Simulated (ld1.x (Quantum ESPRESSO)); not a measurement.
**A PAW potential for thulium, from input to tests**

Task: generate the file, and judge it by its errors in other configurations, its logarithmic derivatives, its ghosts and its cutoff.

Method: ld1.x (Quantum ESPRESSO) 7.5, PBEsol, scalar-relativistic.

**1. Settings**

The settings as typed:

| Property | Result |
| --- | --- |
| element | thulium (Tm, Z = 69) |
| type | PAW |
| frozen core | [Kr] 4d10 |
| valence charge | 23 |
| reference configuration | 4f13 5s2 5p6 5d0 6s2 6p0 |
| partial waves | 5s (bound): rcut 1.60, rcutus 1.95 bohr; 6s (bound): rcut 1.60, rcutus 1.95 bohr; 5p (bound): rcut 2.25, rcutus 2.65 bohr; 6p (bound, empty): rcut 2.25, rcutus 2.65 bohr; 5d (bound, empty): rcut 2.95, rcutus 4.00 bohr; 5d channel at 0.75 Ry: rcut 2.95, rcutus 4.00 bohr; 4f (bound): rcut 0.95, rcutus 1.20 bohr; 4f channel at 3.6 Ry: rcut 0.95, rcutus 1.20 bohr |
| local potential | all-electron potential smoothed inside 0.90 bohr (lloc = -2) |
| core correction | Bessel-smoothed model core inside 0.65 bohr |
| augmentation charge | BESSEL, radius 0.70 bohr |

The nodes and maxima of the atom's own shells, from an earlier all-electron run, set the scale for the radii.

All-electron outer shells of the reference configuration (PBEsol, scalar-relativistic, ld1.x):

```csv
shell,level (eV),outermost node (bohr),outermost maximum (bohr)
4p,-325.97,0.26,0.49
4d,-171.48,0.24,0.50
5s,-53.42,0.59,1.10
5p,-26.94,0.64,1.26
6s,-3.89,1.49,3.33
4f,-3.14,–,0.50
6p,-1.10,1.84,4.67
5d,-0.80,0.72,2.10
```

**2. The generation run**

Contents of Tm.in:

```
 &input
   title='Tm', zed=69., rel=1, dft='PBESOL', iswitch=3,
   config='[Xe] 4f13 5d0 6s2 6p0',
   nld=4, rlderiv=4.35, eminld=-6.0, emaxld=5.0, deld=0.02
 /
 &inputp
   pseudotype=3, lpaw=.true., tm=.true., lloc=-2, rcloc=0.90,
   nlcc=.true., new_core_ps=.true., rcore=0.65,
   which_augfun='BESSEL', rmatch_augfun=0.70,
   file_pseudopw='Tm.UPF', file_wfcaegen='ae.wfc', file_wfcncgen='nc.wfc', file_beta='beta', file_chi='chi', file_wfcusgen='us.wfc'
 /
8
5S  1  0   2.00   0.00  1.60  1.95  0.0
6S  2  0   2.00   0.00  1.60  1.95  0.0
5P  2  1   6.00   0.00  2.25  2.65  0.0
6P  3  1   0.00   0.00  2.25  2.65  0.0
5D  3  2   0.00   0.00  2.95  4.00  0.0
5D  3  2   0.00   0.75  2.95  4.00  0.0
4F  4  3  13.00   0.00  0.95  1.20  0.0
4F  4  3   0.00   3.60  0.95  1.20  0.0
 &test
   configts(1)='4f13 5s2 5p6 5d0 6s2 6p0'
 /
```

Command:

```bash
$ ld1.x < Tm.in > Tm.out
```

Output in Tm.out (without the banner and most projector matrices):

```text
     Program LD1 v.7.5
     --------------------------- All-electron run ----------------------------

     Tm
     scalar relativistic calculation

     atomic number is 69.00
     dft =PBESOL   lsd =0 sic =0 latt =0  beta=0.20 tr2=1.0E-14
     Exchange-correlation= PBESOL
                           (   1   4  10   8   0   0   0)
     mesh =1269 r(mesh) = 101.07810 a.u. xmin = -7.00 dx = 0.01250
     1 Ry =  13.60569312 eV, c = 137.03599908

     n l     nl                  e(Ry)          e(Ha)          e(eV)
     1 0     1S 1( 2.00)     -4356.1639     -2178.0819    -59268.6290
     2 0     2S 1( 2.00)      -734.9716      -367.4858     -9999.7985
     2 1     2P 1( 6.00)      -648.9680      -324.4840     -8829.6601
     3 0     3S 1( 2.00)      -165.1639       -82.5819     -2247.1691
     3 1     3P 1( 6.00)      -139.1267       -69.5634     -1892.9157
     4 0     4S 1( 2.00)       -32.5141       -16.2571      -442.3770
     4 1     4P 1( 6.00)       -23.9586       -11.9793      -325.9733
     3 2     3D 1(10.00)      -106.9820       -53.4910     -1455.5644
     5 0     5S 1( 2.00)        -3.9264        -1.9632       -53.4213
     5 1     5P 1( 6.00)        -1.9798        -0.9899       -26.9362
     4 2     4D 1(10.00)       -12.6034        -6.3017      -171.4787
     4 3     4F 1(13.00)        -0.2306        -0.1153        -3.1375
     5 2     5D 1( 0.00)        -0.0590        -0.0295        -0.8029
     6 0     6S 1( 2.00)        -0.2860        -0.1430        -3.8919
     6 1     6P 1( 0.00)        -0.0808        -0.0404        -1.0987

     final scf error:  2.8E-15 reached in  34 iterations

     Etot =  -27126.386792 Ry,  -13563.193396 Ha, -369073.294224 eV

     Ekin =   29486.387552 Ry,   14743.193776 Ha,  401182.740335 eV
     Encl =  -66686.233853 Ry,  -33343.116926 Ha, -907312.433327 eV
     Eh   =   10635.161712 Ry,    5317.580856 Ha,  144698.746561 eV
     Exc  =    -561.702202 Ry,    -280.851101 Ha,   -7642.347793 eV

     normalization and overlap integrals

     s(1S/1S) =  1.000000  <r> =   0.0200  <r2> =    0.0005  r(max) =   0.0126
     s(2S/2S) =  1.000000  <r> =   0.0849  <r2> =    0.0085  r(max) =   0.0718
     s(2P/2P) =  1.000000  <r> =   0.0754  <r2> =    0.0069  r(max) =   0.0588
     s(3S/3S) =  1.000000  <r> =   0.2210  <r2> =    0.0558  r(max) =   0.2026
     s(3P/3P) =  1.000000  <r> =   0.2204  <r2> =    0.0563  r(max) =   0.2001
     s(4S/4S) =  1.000000  <r> =   0.4979  <r2> =    0.2800  r(max) =   0.4623
     s(4P/4P) =  1.000000  <r> =   0.5286  <r2> =    0.3180  r(max) =   0.4860
     s(3D/3D) =  1.000000  <r> =   0.1999  <r2> =    0.0469  r(max) =   0.1638
     s(5S/5S) =  1.000000  <r> =   1.2301  <r2> =    1.7066  r(max) =   1.0952
     s(5P/5P) =  1.000000  <r> =   1.4734  <r2> =    2.4817  r(max) =   1.2566
     s(4D/4D) =  1.000000  <r> =   0.5718  <r2> =    0.3798  r(max) =   0.4983
     s(4F/4F) =  1.000001  <r> =   0.8111  <r2> =    0.9287  r(max) =   0.4983
     s(5D/5D) =  1.000000  <r> =   3.7196  <r2> =   18.3534  r(max) =   2.0978
     s(6S/6S) =  1.000000  <r> =   3.9540  <r2> =   17.8552  r(max) =   3.3314
     s(6P/6P) =  1.000000  <r> =   5.8078  <r2> =   39.2421  r(max) =   4.6688

     ------------------------ End of All-electron run ------------------------

     --------------------- Generating PAW atomic setup --------------------

      Generating local potential from pseudized AE potential:
      Matching radius rcloc =   0.9000
      Enforcing V''(0)=0 (lloc=-2)

      Local pseudo, rcloc= 0.897 Estimated cut-off energy=    39.50 Ry

      Computing core charge for nlcc:

       r > 0.66 : true rho core
      Core charge pseudized with two Bessel functions
      Integrated core pseudo-charge :  27.19
      Wfc-us  5S rcutus= 1.946  Estimated cut-off energy=    14.45 Ry
      Wfc-us  6S rcutus= 1.946  Estimated cut-off energy=    28.94 Ry
      Wfc-us  5P rcutus= 2.627  Estimated cut-off energy=    12.56 Ry
      Wfc-us  6P rcutus= 2.627  Estimated cut-off energy=    23.55 Ry
      Wfc-us  5D rcutus= 4.018  Estimated cut-off energy=     7.06 Ry
      Wfc-us  5D rcutus= 4.018  Estimated cut-off energy=     6.25 Ry
      Wfc-us  4F rcutus= 1.210  Estimated cut-off energy=   108.31 Ry
      Wfc-us  4F rcutus= 1.210  Estimated cut-off energy=   185.80 Ry

     Required augmentation: BESSEL   radius:    0.700000
     Suggested rho cutoff for augmentation: 309.22 Ry

     Estimated PAW energy = -938.094326 Ryd

     The PAW screened D coefficients
    17.20280     7.51306     0.00000     0.00000     0.00000     0.00000
     0.00000     0.00000
     7.51306     3.18571     0.00000     0.00000     0.00000     0.00000
     0.00000     0.00000
     0.00000     0.00000     0.28273     1.52428     0.00000     0.00000
     0.00000     0.00000
     0.00000     0.00000     1.52428     1.24941     0.00000     0.00000
     0.00000     0.00000
     0.00000     0.00000     0.00000     0.00000    -0.06504     0.01723
     0.00000     0.00000
     0.00000     0.00000     0.00000     0.00000     0.01723     0.14217
     0.00000     0.00000
     0.00000     0.00000     0.00000     0.00000     0.00000     0.00000
    -2.25455    -2.28468
     0.00000     0.00000     0.00000     0.00000     0.00000     0.00000
    -2.28468   -11.81959

     The PAW descreened D coefficients (US)
    -9.53387    -5.80773     0.00000     0.00000     0.00000     0.00000
     0.00000     0.00000
    -5.80773    -2.81488     0.00000     0.00000     0.00000     0.00000
     0.00000     0.00000
     0.00000     0.00000    21.95729    -7.20842     0.00000     0.00000
     0.00000     0.00000
     0.00000     0.00000    -7.20842    -7.99433     0.00000     0.00000
     0.00000     0.00000
     0.00000     0.00000     0.00000     0.00000    16.48592    15.31733
     0.00000     0.00000
     0.00000     0.00000     0.00000     0.00000    15.31733    11.22550
     0.00000     0.00000
     0.00000     0.00000     0.00000     0.00000     0.00000     0.00000
    24.04245     3.57600
     0.00000     0.00000     0.00000     0.00000     0.00000     0.00000
     3.57600   -23.09165

     ------------------- End of pseudopotential generation -------------------

     [... the all-electron block is printed once more ...]


     Computing logarithmic derivative in   4.35865
     Computing logarithmic derivative in   4.35865
     Computing the partial wave expansion
     R is outside the sphere for l=    0 j= 0.00
     R is outside the sphere for l=    0 j= 0.00
     R is outside the sphere for l=    1 j= 0.00
     R is outside the sphere for l=    1 j= 0.00
     R is outside the sphere for l=    2 j= 0.00
     R is outside the sphere for l=    2 j= 0.00
     R is outside the sphere for l=    3 j= 0.00
     R is outside the sphere for l=    3 j= 0.00

     ---------------------- Testing the pseudopotential ----------------------

     Tm
     scalar relativistic calculation

     atomic number is 69.00   valence charge is 23.00
     dft = SLA  PW   PSX  PSC   lsd =0 sic =0 latt =0  beta=0.20 tr2=1.0E-14
     mesh =1269 r(mesh) = 101.07810 xmin = -7.00 dx = 0.01250

     n l     nl             e AE (Ry)        e PS (Ry)    De AE-PS (Ry)
     4 3     4F   1(13.00)       -0.23060       -0.22990       -0.00070
     1 0     5S   1( 2.00)       -3.92639       -3.92412       -0.00227
     2 1     5P   1( 6.00)       -1.97978       -1.97969       -0.00008
     3 2     5D   1( 0.00)       -0.05901       -0.05927        0.00026
     2 0     6S   1( 2.00)       -0.28605       -0.28601       -0.00004
     3 1     6P   1( 0.00)       -0.08075       -0.08056       -0.00020

     eps = 6.6E-15  iter = 30

     Etot =  -27126.386792 Ry,  -13563.193396 Ha, -369073.294224 eV
     Etotps =  -938.094316 Ry,    -469.047158 Ha,  -12763.423383 eV

     Ekin =     802.343031 Ry,     401.171516 Ha,   10916.433060 eV
     Encl =   -1603.158816 Ry,    -801.579408 Ha,  -21812.086873 eV
     Ehrt =     424.425480 Ry,     212.212740 Ha,    5774.602837 eV
     Ecxc =    -561.704012 Ry,    -280.852006 Ha,   -7642.372407 eV
     (Ecc =    -113.341516 Ry,     -56.670758 Ha,   -1542.089879 eV)

     ---------------------- End of pseudopotential test ----------------------
```

Wall time 2.5 s (1 thread of Neoverse-V1, shared host). This counts the later configuration tests of the new file too.

Partial waves on a coarse radial grid (AE all-electron, PS pseudo):

| r (bohr) | 6s AE | 6s PS | 5d AE | 5d PS |
| --- | --- | --- | --- | --- |
| 0.200 | -0.0785 | -0.2264 | 0.0542 | 0.0007 |
| 0.400 | 0.1501 | -0.3972 | -0.1848 | 0.0051 |
| 0.600 | -0.0270 | -0.4760 | -0.1062 | 0.0166 |
| 0.800 | -0.2081 | -0.4563 | 0.0773 | 0.0375 |
| 1.000 | -0.2460 | -0.3588 | 0.2390 | 0.0686 |
| 1.200 | -0.1779 | -0.2184 | 0.3546 | 0.1096 |
| 1.400 | -0.0594 | -0.0682 | 0.4294 | 0.1585 |
| 1.600 | 0.0715 | 0.0716 | 0.4739 | 0.2125 |
| 1.800 | 0.1942 | 0.1944 | 0.4973 | 0.2678 |
| 2.000 | 0.2993 | 0.2993 | 0.5068 | 0.3206 |
| 2.200 | 0.3842 | 0.3842 | 0.5071 | 0.3673 |
| 2.400 | 0.4495 | 0.4495 | 0.5019 | 0.4052 |
| 2.600 | 0.4972 | 0.4972 | 0.4933 | 0.4327 |
| 2.800 | 0.5300 | 0.5300 | 0.4829 | 0.4491 |
| 3.000 | 0.5501 | 0.5501 | 0.4713 | 0.4554 |
| 3.200 | 0.5598 | 0.5598 | 0.4591 | 0.4533 |
| 3.400 | 0.5607 | 0.5607 | 0.4463 | 0.4450 |
| 3.600 | 0.5544 | 0.5544 | 0.4330 | 0.4331 |
| 3.800 | 0.5424 | 0.5424 | 0.4193 | 0.4194 |
| 4.000 | 0.5258 | 0.5258 | 0.4053 | 0.4053 |
| 4.200 | 0.5056 | 0.5056 | 0.3909 | 0.3909 |
| 4.400 | 0.4830 | 0.4830 | 0.3763 | 0.3763 |
| 4.600 | 0.4585 | 0.4585 | 0.3616 | 0.3616 |
| 4.800 | 0.4328 | 0.4328 | 0.3468 | 0.3468 |
| 5.000 | 0.4066 | 0.4066 | 0.3321 | 0.3321 |
| 5.200 | 0.3804 | 0.3804 | 0.3174 | 0.3174 |

**3. Testing the new file in other configurations**

Contents of Tm.test.in:

```
 &input
   title='Tm', zed=69., rel=1, dft='PBESOL', iswitch=2,
   config='[Xe] 4f13 5d0 6s2 6p0'
 /
 &test
   file_pseudo='Tm.UPF', nconf=8,
   configts(1)='4f13 5s2 5p6 5d0 6s2 6p0',
   configts(2)='4f13 5s2 5p6 5d0 6s1 6p0',
   configts(3)='4f13 5s2 5p6 5d0 6s0 6p0',
   configts(4)='4f12 5s2 5p6 5d0 6s0 6p0',
   configts(5)='4f13 5s2 5p6 5d0 6s0 6p1',
   configts(6)='4f12 5s2 5p6 5d1 6s2 6p0',
   configts(7)='4f13 5s2 5p6 5d0.5 6s1.5 6p0',
   configts(8)='4f13 5s2 5p6 5d1 6s1 6p0'
 /
```

Command:

```bash
$ ld1.x < Tm.test.in > Tm.test.out
```

Tm.test.out, the pseudopotential blocks:

```text
     ---------------------- Testing the pseudopotential ----------------------

     Tm
     scalar relativistic calculation

     atomic number is 69.00   valence charge is 23.00
     dft =SLA  PW   PSX  PSC   lsd =0 sic =0 latt =0  beta=0.20 tr2=1.0E-14
     mesh =1269 r(mesh) = 101.07810 xmin = -7.00 dx = 0.01250

     n l     nl             e AE (Ry)        e PS (Ry)    De AE-PS (Ry)
     4 3     4F   1(13.00)       -0.23060       -0.22990       -0.00070
     1 0     5S   1( 2.00)       -3.92639       -3.92412       -0.00227
     2 1     5P   1( 6.00)       -1.97978       -1.97969       -0.00008
     3 2     5D   1( 0.00)       -0.05901       -0.05927        0.00026
     2 0     6S   1( 2.00)       -0.28605       -0.28601       -0.00004
     3 1     6P   1( 0.00)       -0.08075       -0.08056       -0.00020

     eps = 2.2E-15  iter = 30

     Etot =  -27126.386792 Ry,  -13563.193396 Ha, -369073.294222 eV
     Etotps =  -938.094315 Ry,    -469.047158 Ha,  -12763.423376 eV

     Ekin =     802.342994 Ry,     401.171497 Ha,   10916.432557 eV
     Encl =   -1603.158774 Ry,    -801.579387 Ha,  -21812.086310 eV
     Ehrt =     424.425476 Ry,     212.212738 Ha,    5774.602778 eV
     Ecxc =    -561.704011 Ry,    -280.852006 Ha,   -7642.372401 eV
     (Ecc =    -113.341516 Ry,     -56.670758 Ha,   -1542.089879 eV)

     ---------------------- End of pseudopotential test ----------------------
```

7 tests gave no usable energy difference (4f13 5s2 5p6 5d0 6s1 6p0; 4f13 5s2 5p6 5d0 6s0 6p0; 4f12 5s2 5p6 5d0 6s0 6p0; 4f13 5s2 5p6 5d0 6s0 6p1; others); the test run stopped with "negative rho".

**4. Logarithmic derivatives**

Taken from the files of the generation run. The phase is arctan(r·u′/u) with u = r·R, unwrapped, with energies in Ry. A pole is an energy at which the radial function vanishes at the test radius. The pseudo phase is shifted by a multiple of π to meet the all-electron one at the reference energy. Levels narrower than the energy grid can be missing from the poles. Left out: p, where the overlap operator is not positive , so their phases aren't trusted. The last column is the largest difference on the grid between −1 and +1 Ry.

| channel | radius (bohr) | reference (Ry) | poles AE | poles PS | window around the reference with phases within 0.05 rad (Ry) | largest difference near zero (rad) |
| --- | --- | --- | --- | --- | --- | --- |
| s | 4.36 | -0.29 | -3.93, 0.18, 3.06 | -3.93, 0.18, 3.08 | below 4.8 | 0.001 |
| d | 4.36 | -0.06 | 0.14, 2.09 | 0.14, 1.84, 3.34 | below 1.8 | 0.002 |
| f | 4.36 | -0.23 | -0.23, 1.65, 4.16 | -0.23, 1.65, 4.16 | the whole range | 0.001 |

Phases (rad) along the scan:

| E (Ry) | d AE | d PS | s AE | s PS |
| --- | --- | --- | --- | --- |
| -6.00 | 1.477 | 1.477 | 1.474 | 1.474 |
| -5.48 | 1.472 | 1.472 | 1.469 | 1.469 |
| -4.96 | 1.467 | 1.467 | 1.463 | 1.463 |
| -4.44 | 1.461 | 1.461 | 1.456 | 1.456 |
| -3.92 | 1.454 | 1.454 | -1.688 | -1.685 |
| -3.40 | 1.446 | 1.445 | -1.704 | -1.704 |
| -2.88 | 1.435 | 1.434 | -1.717 | -1.717 |
| -2.36 | 1.420 | 1.420 | -1.736 | -1.736 |
| -1.84 | 1.399 | 1.399 | -1.765 | -1.765 |
| -1.32 | 1.367 | 1.366 | -1.819 | -1.819 |
| -0.80 | 1.303 | 1.302 | -1.974 | -1.974 |
| -0.28 | 1.014 | 1.011 | -3.973 | -3.972 |
| 0.24 | -1.686 | -1.688 | -4.739 | -4.739 |
| 0.76 | -2.358 | -2.360 | -4.927 | -4.926 |
| 1.28 | -4.402 | -4.424 | -5.536 | -5.529 |
| 1.80 | -4.652 | -4.699 | -7.498 | -7.495 |
| 2.32 | -4.751 | -5.171 | -7.745 | -7.744 |
| 2.84 | -4.851 | -7.745 | -7.829 | -7.828 |
| 3.36 | -5.155 | -7.857 | -7.884 | -7.883 |
| 3.88 | -7.382 | -7.928 | -7.940 | -7.938 |
| 4.40 | -7.719 | -8.049 | -8.038 | -8.030 |
| 4.92 | -7.802 | -9.146 | -8.500 | -8.417 |

**5. Cutoff and ghost test in a Bessel basis**

This step uses the generator's waves and projectors in a separate script. Basis: spherical Bessel functions vanishing at 20 bohr, q² up to the cutoff; potential fixed at the reference.

No cutoffs are read. The overlap operator is not positive in p (lowest eigenvalue -0.826), so the test is not defined there. Ghost test: ghost state, bound below the all-electron valence or empty levels of the same l: s at -96.1 eV (p not tested).

**6. What came out**

| quantity | value |
| --- | --- |
| cutoffs | not determined |
| bound ghosts | s at -96.10 eV |
| largest miss of a reference level | 31 meV (5s) |
| configuration tests | no usable energy difference |
| largest phase difference near zero energy, channels read | 0.002 rad |
| lowest eigenvalue of the overlap (Bessel basis) | -0.826 (p) |

It has a bound ghost (s), a state that the atom doesn't have, and that rules the file out. The overlap operator is not positive definite in p, so a plane-wave run would break down once the basis is large enough. Already in the reference configuration the 5s level is off by 31 meV. The test run broke off, so later configurations gave nothing; no test gave an energy difference. No cutoffs are read. Near zero energy the phases of the channels with partial waves that could be evaluated agree within 0.002 rad. These are tests on the free atom; a crystal test is still owed.
